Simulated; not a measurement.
# ZrSnO4: the cell at several levels of theory

Aim: relax ZrSnO4, rutile host with PBE, r2SCAN and PBEsol and see how far the functionals disagree on the cell. This is a trial cell built on a prototype, not taken from a measured structure, and it needn't be the compound's ground state.

Program: an electronic-structure code. PAW datasets, plane waves, zero pressure. The calculation is spin-unpolarised, and the structure need not be a phase that has been made.

## 1. The structure to begin with

This is the cell as the run starts from it, not yet at rest; its lengths are not the crystal's.

The symmetry is Cmmm (No. 65, orthorhombic); a = 7.069 Å, b = 7.069 Å, c = 3.365 Å in the conventional setting, 14.01 Å³ an atom. Zr has 6 O at 2.16–2.17 Å; Sn has 6 O at 2.16–2.17 Å; O has 1 Zr at 2.16 Å and 2 Sn at 2.17 Å; O has 1 Sn at 2.16 Å and 2 Zr at 2.17 Å.

Coordinates:

```cif
data_structure
_symmetry_space_group_name_H-M 'P 1'
_symmetry_Int_Tables_number 1
_cell_length_a 4.9987
_cell_length_b 4.9987
_cell_length_c 3.3650
_cell_angle_alpha 90.000
_cell_angle_beta 90.000
_cell_angle_gamma 90.000
_cell_volume 84.08
loop_
_atom_site_label
_atom_site_type_symbol
_atom_site_fract_x
_atom_site_fract_y
_atom_site_fract_z
_atom_site_occupancy
Zr1 Zr 0.50000 0.50000 0.50000 1
Sn1 Sn 0.00000 0.00000 0.00000 1
O1 O 0.19403 0.19403 0.50000 1
O2 O 0.80597 0.80597 0.50000 1
O3 O 0.69403 0.30597 0.00000 1
O4 O 0.30597 0.69403 0.00000 1
```

## 2. Relaxation with PBE

Input file input.yaml:

```yaml
crystal:
  lattice:
    - [3.53463397, -3.53463397, 0.0]
    - [3.53463397, 3.53463397, 0.0]
    - [0.0, 0.0, 3.36495885]
  atoms:
    - { symbol: Zr, position: [0.5, 0.5, 0.5] }
    - { symbol: Sn, position: [0.0, 0.0, 0.0] }
    - { symbol: O, position: [0.1940277, 0.1940277, 0.5] }
    - { symbol: O, position: [0.8059723, 0.8059723, 0.5] }
    - { symbol: O, position: [0.6940277, 0.3059723, 0.0] }
    - { symbol: O, position: [0.3059723, 0.6940277, 0.0] }
kpoints:
  mp_grid: { grid: [6, 6, 8] }
hamiltonian:
  xc: pbe
scf:
  occupations: { method: fermi_dirac, width: 0.02 }
relax:
  f_tol: 0.005
  cell: {}
```

On the command line:

```bash
dft run input.yaml --threads 2 --pin off --max-ram 29491MiB --backend cpu --events-out ev --progress --plain --runs-dir out
```

Standard output:

```text
Engine: dft, x86_64-unknown-linux-gnu
Pseudopotentials: kind: paw
Pseudopotential: Zr, paw, valence charge 12, recommended cutoff 420 eV (normal), Zr.paw
Pseudopotential: Sn, paw, valence charge 14, recommended cutoff 420 eV (normal), Sn.paw
Pseudopotential: O, paw, valence charge 6, recommended cutoff 420 eV (normal), O.paw
Functional definition: PBE
  parameter kappa = 0.804
  parameter beta = 0.06672455060314922
  exchange = pbe_x(kappa = kappa, mu = beta*pi^2/3)
  correlation = pbe_c(beta = beta)
Crystal: 6 atoms, lattice volume = 84.081 Å³
Basis set: ecut = 420 eV, 1623 PW (Γ), exchange–correlation on 72×72×48 points (8 copies of the dense FFT grid, shifted against one another)
Bands: 31, of which v1, the nominal top of the filled ones, is band 25 counted from 1 (24 counted from 0)
Symmetry: 8 space group operations
Space group: Cmmm (ITA 65), of the structure as read, at distance tolerance 4.4e-5 Å
k-points: 65 of 288
Non-local potential: Zr, projectors of the file, l = 0: 3, l = 1: 2, l = 2: 2, l = 3: 2
Non-local potential: Sn, projectors of the file, l = 0: 2, l = 1: 2, l = 2: 2, l = 3: 2
Non-local potential: O, projectors of the file, l = 0: 2, l = 1: 2, l = 2: 1
PAW form: soft (Blöchl's): semilocal exchange-correlation on the pseudo side does not see the compensation charge
PAW one-centre angular grid: Zr, 590 points (default); XC on 64 Gauss nodes
PAW one-centre angular grid: Sn, 590 points (default); XC on 64 Gauss nodes
PAW one-centre angular grid: O, 110 points (default); XC on 64 Gauss nodes
Initial density: superposition of atomic densities (neutral atoms: chi_scale 0, normalization atom), corrected by the library's trained network
Initial wavefunctions: pseudopotential atomic-orbital guess
Functional: x = pbe(κ = 0.804, μ = 0.2195149727645171), c = pbe(β = 0.06672455060314922)
SCF iter   1: F=—  HF=-12482.504144 eV  |F-HF|=—  |Δ(HF+E_count)|=         —  Δρ=2.55e-3  dr2=2.49e-3  ethr=1.77e-3  ⟨swp⟩=6.2  Hψ=9013  notcnv=0
preconditioner: auto → Resta (q_TF=auto, 2.502 Å⁻¹)  ε∞=3.8  [insulator: Δε(μ)=1.398 eV  Ē_g=16.675 eV  σ=0.020 eV  W_gap=1.00  n_scr=18 (ndim 8)  ℏωp=28.1 eV  f_vac=0.044  D(μ)=0.00/eV (n_scr^D=0)  ε∞_Penn≈3.8]
SCF iter   2: F=—  HF=-12482.504112 eV  |F-HF|=—  |Δ(HF+E_count)|=   3.18e-5  Δρ=1.35e-3  dr2=7.33e-4  ethr=4.99e-6  ⟨swp⟩=2.0  Hψ=4246  notcnv=0  defer=103
SCF iter   3: F=—  HF=-12482.504158 eV  |F-HF|=—  |Δ(HF+E_count)|=   4.55e-5  Δρ=6.58e-4  dr2=2.36e-4  ethr=1.47e-6  ⟨swp⟩=2.0  Hψ=2597  notcnv=0  defer=103
SCF iter   4: F=—  HF=-12482.504193 eV  |F-HF|=—  |Δ(HF+E_count)|=   3.58e-5  Δρ=9.73e-5  dr2=5.83e-6  ethr=4.71e-7  ⟨swp⟩=2.0  Hψ=2716  notcnv=0  defer=103
SCF iter   5: F=—  HF=-12482.503992 eV  |F-HF|=—  |Δ(HF+E_count)|=   2.01e-4  Δρ=4.91e-5  dr2=2.01e-6  ethr=1.17e-8  ⟨swp⟩=2.2  Hψ=3397  notcnv=0  defer=103
SCF iter   6: F=—  HF=-12482.503993 eV  |F-HF|=—  |Δ(HF+E_count)|=   4.70e-7  Δρ=2.57e-5  dr2=4.31e-7  ethr=4.01e-9  ⟨swp⟩=2.0  Hψ=2937  notcnv=0  defer=103
SCF iter   7: F=-12482.503993 eV  HF=-12482.503993 eV  |F-HF|=2.50e-8  |Δ(HF+E_count)|=   2.78e-8  Δρ=4.37e-6  dr2=1.64e-8  ethr=2.00e-10  ⟨swp⟩=5.0  Hψ=7090  notcnv=0
SCF 1 converged in 7 iterations: F = -12482.503993 eV  dr2 = 1.64e-8
relax step   1: F+E_penalty+E_count = -12482.50399278 eV  Δ(F+E_penalty+E_count) = +0.000e0 eV  max|allowed force component| = 3.272e-1 eV/Å  Δτ_max = 0.0000 Å  P = -13.808 GPa  Ω = 84.081 Å³  (7 SCF iters, dr2 threshold 1.00e-7 eV, accepted)
Crystal: 6 atoms, lattice volume = 76.118 Å³
Basis set: ecut = 420 eV, 1495 PW (Γ), exchange–correlation on 72×72×48 points (8 copies of the dense FFT grid, shifted against one another)
Initial density: handed on by an earlier stage of this run
Initial wavefunctions: those handed on with the density
iter 1 solved again at ethr=3.93e-4 eV; its pass at ethr=3.10e-3 eV (dr2=1.96e-1 eV) is discarded
SCF iter   1: F=—  HF=-12482.902435 eV  |F-HF|=—  |Δ(HF+E_count)|=         —  Δρ=1.55e-2  dr2=1.99e-1  ethr=3.93e-4  ⟨swp⟩=1.4  Hψ=11641  notcnv=0
preconditioner: auto → Resta (q_TF=auto, 2.544 Å⁻¹)  ε∞=3.9  [insulator: Δε(μ)=2.168 eV  Ē_g=17.435 eV  σ=0.020 eV  W_gap=1.00  n_scr=18 (ndim 8)  ℏωp=29.5 eV  f_vac=0.013  D(μ)=0.00/eV (n_scr^D=0)  ε∞_Penn≈3.9]
SCF iter   2: F=—  HF=-12482.847837 eV  |F-HF|=—  |Δ(HF+E_count)|=   5.46e-2  Δρ=5.27e-3  dr2=3.25e-2  ethr=3.93e-4  ⟨swp⟩=2.1  Hψ=3198  notcnv=0  defer=1
SCF iter   3: F=—  HF=-12482.841017 eV  |F-HF|=—  |Δ(HF+E_count)|=   6.82e-3  Δρ=2.63e-3  dr2=6.60e-3  ethr=6.49e-5  ⟨swp⟩=2.5  Hψ=3111  notcnv=0  defer=1
SCF iter   4: F=—  HF=-12482.840371 eV  |F-HF|=—  |Δ(HF+E_count)|=   6.45e-4  Δρ=1.02e-3  dr2=8.47e-4  ethr=1.32e-5  ⟨swp⟩=2.0  Hψ=3318  notcnv=0  defer=2
SCF iter   5: F=—  HF=-12482.840708 eV  |F-HF|=—  |Δ(HF+E_count)|=   3.37e-4  Δρ=8.44e-4  dr2=4.53e-4  ethr=1.69e-6  ⟨swp⟩=2.0  Hψ=3323  notcnv=0  defer=5
SCF iter   6: F=—  HF=-12482.840595 eV  |F-HF|=—  |Δ(HF+E_count)|=   1.13e-4  Δρ=1.29e-4  dr2=9.18e-6  ethr=9.07e-7  ⟨swp⟩=2.0  Hψ=2831  notcnv=0  defer=5
SCF iter   7: F=-12482.840611 eV  HF=-12482.840611 eV  |F-HF|=2.94e-7  |Δ(HF+E_count)|=   1.53e-5  Δρ=2.34e-5  dr2=3.81e-7  ethr=1.20e-9  ⟨swp⟩=4.0  Hψ=9355  notcnv=0
SCF 2 converged in 7 iterations: F = -12482.840611 eV  dr2 = 3.81e-7
relax step   2: F+E_penalty+E_count = -12482.84061088 eV  Δ(F+E_penalty+E_count) = -3.366e-1 eV  max|allowed force component| = 4.766e-1 eV/Å  Δτ_max = 0.0173 Å  P = +3.687 GPa  Ω = 76.118 Å³  energy of the carried Pulay correction = +3.395e-2 eV  (7 SCF iters, dr2 threshold 6.00e-7 eV, accepted)
Crystal: 6 atoms, lattice volume = 77.403 Å³
Basis set: ecut = 420 eV, 1519 PW (Γ), exchange–correlation on 72×72×48 points (8 copies of the dense FFT grid, shifted against one another)
iter 1 solved again at ethr=2.74e-5 eV; its pass at ethr=3.10e-3 eV (dr2=1.37e-2 eV) is discarded
SCF iter   1: F=—  HF=-12482.865911 eV  |F-HF|=—  |Δ(HF+E_count)|=         —  Δρ=3.91e-3  dr2=1.40e-2  ethr=2.74e-5  ⟨swp⟩=2.5  Hψ=11813  notcnv=0
preconditioner: auto → Resta (q_TF=auto, 2.537 Å⁻¹)  ε∞=3.9  [insulator: Δε(μ)=2.016 eV  Ē_g=17.312 eV  σ=0.020 eV  W_gap=1.00  n_scr=18 (ndim 8)  ℏωp=29.2 eV  f_vac=0.035  D(μ)=0.00/eV (n_scr^D=0)  ε∞_Penn≈3.9]
SCF iter   2: F=—  HF=-12482.862776 eV  |F-HF|=—  |Δ(HF+E_count)|=   3.13e-3  Δρ=1.77e-3  dr2=2.46e-3  ethr=2.74e-5  ⟨swp⟩=2.1  Hψ=3069  notcnv=0
SCF iter   3: F=—  HF=-12482.862384 eV  |F-HF|=—  |Δ(HF+E_count)|=   3.92e-4  Δρ=9.51e-4  dr2=6.32e-4  ethr=4.92e-6  ⟨swp⟩=2.0  Hψ=3156  notcnv=0
SCF iter   4: F=—  HF=-12482.862313 eV  |F-HF|=—  |Δ(HF+E_count)|=   7.20e-5  Δρ=2.72e-4  dr2=4.75e-5  ethr=1.26e-6  ⟨swp⟩=2.0  Hψ=2737  notcnv=0
SCF iter   5: F=—  HF=-12482.862251 eV  |F-HF|=—  |Δ(HF+E_count)|=   6.15e-5  Δρ=3.78e-5  dr2=1.04e-6  ethr=9.51e-8  ⟨swp⟩=2.7  Hψ=3649  notcnv=0
SCF iter   6: F=-12482.862252 eV  HF=-12482.862252 eV  |F-HF|=8.26e-8  |Δ(HF+E_count)|=   1.18e-6  Δρ=1.30e-5  dr2=1.23e-7  ethr=1.20e-9  ⟨swp⟩=4.9  Hψ=7666  notcnv=0
SCF 3 converged in 6 iterations: F = -12482.862252 eV  dr2 = 1.23e-7
relax step   3: F+E_penalty+E_count = -12482.86225227 eV  Δ(F+E_penalty+E_count) = -2.164e-2 eV  max|allowed force component| = 8.172e-2 eV/Å  Δτ_max = 0.0268 Å  P = -0.179 GPa  Ω = 77.403 Å³  energy of the carried Pulay correction = +2.824e-2 eV  (6 SCF iters, dr2 threshold 6.00e-7 eV, accepted)
[... 10 lines left out ...]
relax step   4: F+E_penalty+E_count = -12482.86453991 eV  Δ(F+E_penalty+E_count) = -2.288e-3 eV  max|allowed force component| = 4.398e-2 eV/Å  Δτ_max = 0.0065 Å  P = -0.162 GPa  Ω = 77.454 Å³  energy of the carried Pulay correction = +2.801e-2 eV  (5 SCF iters, dr2 threshold 6.00e-7 eV, accepted)
[... 8 lines left out ...]
relax step   5: F+E_penalty+E_count = -12482.86492148 eV  Δ(F+E_penalty+E_count) = -3.816e-4 eV  max|allowed force component| = 9.802e-3 eV/Å  Δτ_max = 0.0016 Å  P = +0.006 GPa  Ω = 77.403 Å³  energy of the carried Pulay correction = +2.824e-2 eV  (4 SCF iters, dr2 threshold 1.37e-7 eV, accepted)
[... 9 lines left out ...]
relax step   6: F+E_penalty+E_count = -12482.86487042 eV  Δ(F+E_penalty+E_count) = +5.106e-5 eV  max|allowed force component| = 2.873e-3 eV/Å  Δτ_max = 0.0006 Å  P = -0.004 GPa  Ω = 77.416 Å³  energy of the carried Pulay correction = +2.818e-2 eV  (5 SCF iters, dr2 threshold 6.00e-9 eV, accepted)
[... 11 lines left out ...]
relax step   7: F+E_penalty+E_count = -12482.84634022 eV  Δ(F+E_penalty+E_count) = +1.853e-2 eV  max|allowed force component| = 4.494e-3 eV/Å  Δτ_max = 0.0000 Å  P = -0.426 GPa  Ω = 77.416 Å³  stress off target by 4.71e-1 GPa  SCF on the basis re-selected at this cell (its energy is not comparable with the rows above)  (8 SCF iters)
[... 9 lines left out ...]
relax step   8: F+E_penalty+E_count = -12482.84736054 eV  Δ(F+E_penalty+E_count) = -1.020e-3 eV  max|allowed force component| = 8.568e-4 eV/Å  Δτ_max = 0.0008 Å  P = -0.004 GPa  Ω = 77.239 Å³  energy of the carried Pulay correction = +7.820e-4 eV  (4 SCF iters, dr2 threshold 5.54e-7 eV, accepted)
iter 1 solved again at ethr=2.47e-8 eV; its pass at ethr=3.10e-3 eV (dr2=1.23e-5 eV) is discarded
SCF iter   1: F=—  HF=-12482.846636 eV  |F-HF|=—  |Δ(HF+E_count)|=         —  Δρ=3.17e-5  dr2=4.59e-7  ethr=2.47e-8  ⟨swp⟩=3.3  Hψ=15121  notcnv=0
preconditioner: auto → Resta (q_TF=auto, 2.538 Å⁻¹)  ε∞=3.9  [insulator: Δε(μ)=2.042 eV  Ē_g=17.320 eV  σ=0.020 eV  W_gap=1.00  n_scr=18 (ndim 8)  ℏωp=29.3 eV  f_vac=0.034  D(μ)=0.00/eV (n_scr^D=0)  ε∞_Penn≈3.9]
SCF iter   2: F=—  HF=-12482.846554 eV  |F-HF|=—  |Δ(HF+E_count)|=   8.24e-5  Δρ=1.65e-5  dr2=1.82e-7  ethr=9.18e-10  ⟨swp⟩=2.0  Hψ=2775  notcnv=0
SCF iter   3: F=—  HF=-12482.846554 eV  |F-HF|=—  |Δ(HF+E_count)|=   7.86e-8  Δρ=9.58e-6  dr2=6.72e-8  ethr=3.64e-10  ⟨swp⟩=2.0  Hψ=2661  notcnv=0
SCF iter   4: F=—  HF=-12482.846554 eV  |F-HF|=—  |Δ(HF+E_count)|=   2.77e-8  Δρ=1.94e-6  dr2=2.58e-9  ethr=1.34e-10  ⟨swp⟩=2.0  Hψ=2797  notcnv=0
SCF iter   5: F=—  HF=-12482.846554 eV  |F-HF|=—  |Δ(HF+E_count)|=   2.05e-9  Δρ=1.34e-6  dr2=1.06e-9  ethr=5.17e-12  ⟨swp⟩=2.0  Hψ=3011  notcnv=0
SCF iter   6: F=-12482.846554 eV  HF=-12482.846554 eV  |F-HF|=2.55e-11  |Δ(HF+E_count)|=  2.18e-11  Δρ=2.80e-7  dr2=5.78e-11  ethr=1.00e-12  ⟨swp⟩=4.0  Hψ=8757  notcnv=0
SCF 9 converged in 6 iterations: F = -12482.846554 eV  dr2 = 5.78e-11
relax step   9: F+E_penalty+E_count = -12482.84655368 eV  Δ(F+E_penalty+E_count) = +8.069e-4 eV  max|allowed force component| = 7.210e-4 eV/Å  Δτ_max = 0.0000 Å  P = -0.015 GPa  Ω = 77.239 Å³  stress off target by 2.74e-2 GPa  SCF on the basis re-selected at this cell (its energy is not comparable with the rows above)  (6 SCF iters)
basis re-selected at this cell: Δ(F+E_penalty+E_count) = +8.069e-4 eV, ΔP = -0.011 GPa vs the last step (what re-selecting the basis moved, of the pressure what is left beyond the Pulay correction that the steps carried, after the strain that the cell walked since its last selection, with what the two solves' SCF thresholds leave and, on support functions, any second-order correction that the steps lacked; it is no measure of the basis error at this ecutwfc). This SCF's stress stands 2.74e-2 GPa from its target on what of the cell is left free (relax.cell.stress_tol is 5.00e-2 GPa) and its largest allowed force component is 7.21e-4 eV/Å (relax.f_tol is 5.00e-3 eV/Å): within both
SCF converged after 6 iterations
Free energy (F): -12482.846554 eV
Harris-Foulkes:  -12482.846554 eV  (|F-HF|=2.55e-11)
Internal energy: -12482.846554 eV  (E = F + TS)
E sigma→0 (E₀):  -12482.846554 eV
Fermi energy:    9.734317 eV
--- Per-component energies (eV) ---
  E_band       = -211.648398
  E_kinetic    = 1223.998321
  E_local      = -2914.761553  (includes V_loc(G=0)·N_el)
  E_nonlocal   = 237.911671
  E_hartree    = 1248.690908
  E_xc         = -837.521919
  E_vxc        = -662.087736  (∫ρ·V_xc dr)
  E_paw        = -7732.655041  (= ΣΔE_a)
  E_vpaw       = -594.100913  (= ΣTr[D̂ρ^β])
  E_aug_tail   = 0.009897  (compensation charges beyond the density's cutoff)
  E_ewald      = -3708.518837
  E_smearing   = -0.000000  (= −TS)
  E_closure    = 0.000000  (closes the sum)
  Σ components = -12482.846554   (vs F -12482.846554, Δ=0.00e0)
--- Forces (eV/Å), atoms counted from 1 ---
  atom   1  Zr    -0.00000000     0.00000000     0.00000000
  atom   2  Sn    -0.00000000     0.00000000     0.00000000
  atom   3  O      0.00051483     0.00000000     0.00000000
  atom   4  O     -0.00051483     0.00000000     0.00000000
  atom   5  O      0.00000000     0.00072099     0.00000000
  atom   6  O      0.00000000    -0.00072099     0.00000000
  max |Σ_I F_I| component: 0.00e0 eV/Å
--- Stress (GPa, compression-positive) ---
       -0.027411       0.000000       0.000000
        0.000000      -0.000787       0.000000
        0.000000       0.000000      -0.016222
  P = ⅓ Tr σ = -0.0148 GPa (-0.148 kbar)
--- Relaxed structure (7 steps of the walk, 7 accepted, 2 SCFs on fresh bases) ---
  F+E_penalty+E_count = -12482.84655368 eV   max|allowed force component| = 7.210e-4 eV/Å   (the final SCF, on the basis selected at the relaxed cell)
  cell:  # Å, volume = 77.2390 Å³
    - [3.4698346106192295, -3.436961001988977, 0.0]
    - [3.4698346106192295, 3.436961001988977, 0.0]
    - [0.0, 0.0, 3.238348216591545]
  atoms:
    - { symbol: Zr, position: [0.5, 0.5, 0.49999999999999994] }
    - { symbol: Sn, position: [1.2013856441552727e-19, 1.6614907844700578e-19, 0.0] }
    - { symbol: O, position: [0.19340509506094825, 0.19340509506094825, 0.49999999999999994] }
    - { symbol: O, position: [0.8065949049390518, 0.8065949049390518, 0.49999999999999994] }
    - { symbol: O, position: [0.6947968201074867, 0.30520317989251333, 0.0] }
    - { symbol: O, position: [0.30520317989251333, 0.6947968201074867, 0.0] }
```

Run time: 26 s. Hardware: 2 threads of AMD EPYC 7R13 (Zen 3), shared host; peak memory 0.59 GiB.

Ionic steps:

| step | energy change (meV/atom) | largest force (eV/Å) | pressure (GPa) | volume (Å³/atom) |
| --- | --- | --- | --- | --- |
| 1 | 0.0 | 0.3272 | -13.81 | 14.014 |
| 2 | -56.1 | 0.4766 | 3.69 | 12.686 |
| 3 | -59.7 | 0.0817 | -0.18 | 12.901 |
| 4 | -60.1 | 0.0440 | -0.16 | 12.909 |
| 5 | -60.2 | 0.0098 | 0.01 | 12.900 |
| 6 | -60.1 | 0.0029 | 0.00 | 12.903 |
| 7 | -57.1 | 0.0045 | -0.43 | 12.903 |
| 8 | -57.2 | 0.0009 | 0.00 | 12.873 |
| 9 | -57.1 | 0.0007 | -0.01 | 12.873 |

Steps 7, 9 solve the same cell on a plane-wave basis chosen anew, so the energy can jump there without a move.

The table lists every geometry solved, with passes on a fresh basis, whose energies don't compare exactly with the rows above.

|  | before | after | change |
| --- | --- | --- | --- |
| a (Å) | 7.069 | 6.874 | -2.76 % |
| b (Å) | 7.069 | 6.940 | -1.83 % |
| c (Å) | 3.365 | 3.238 | -3.76 % |
| volume (Å³/atom) | 14.014 | 12.873 | -8.14 % |
| shortest distance (Å) | 2.163 | 2.098 | -3.01 % |
| space group | Cmmm | Cmmm | same |

(Continued in part 2 of 3.)
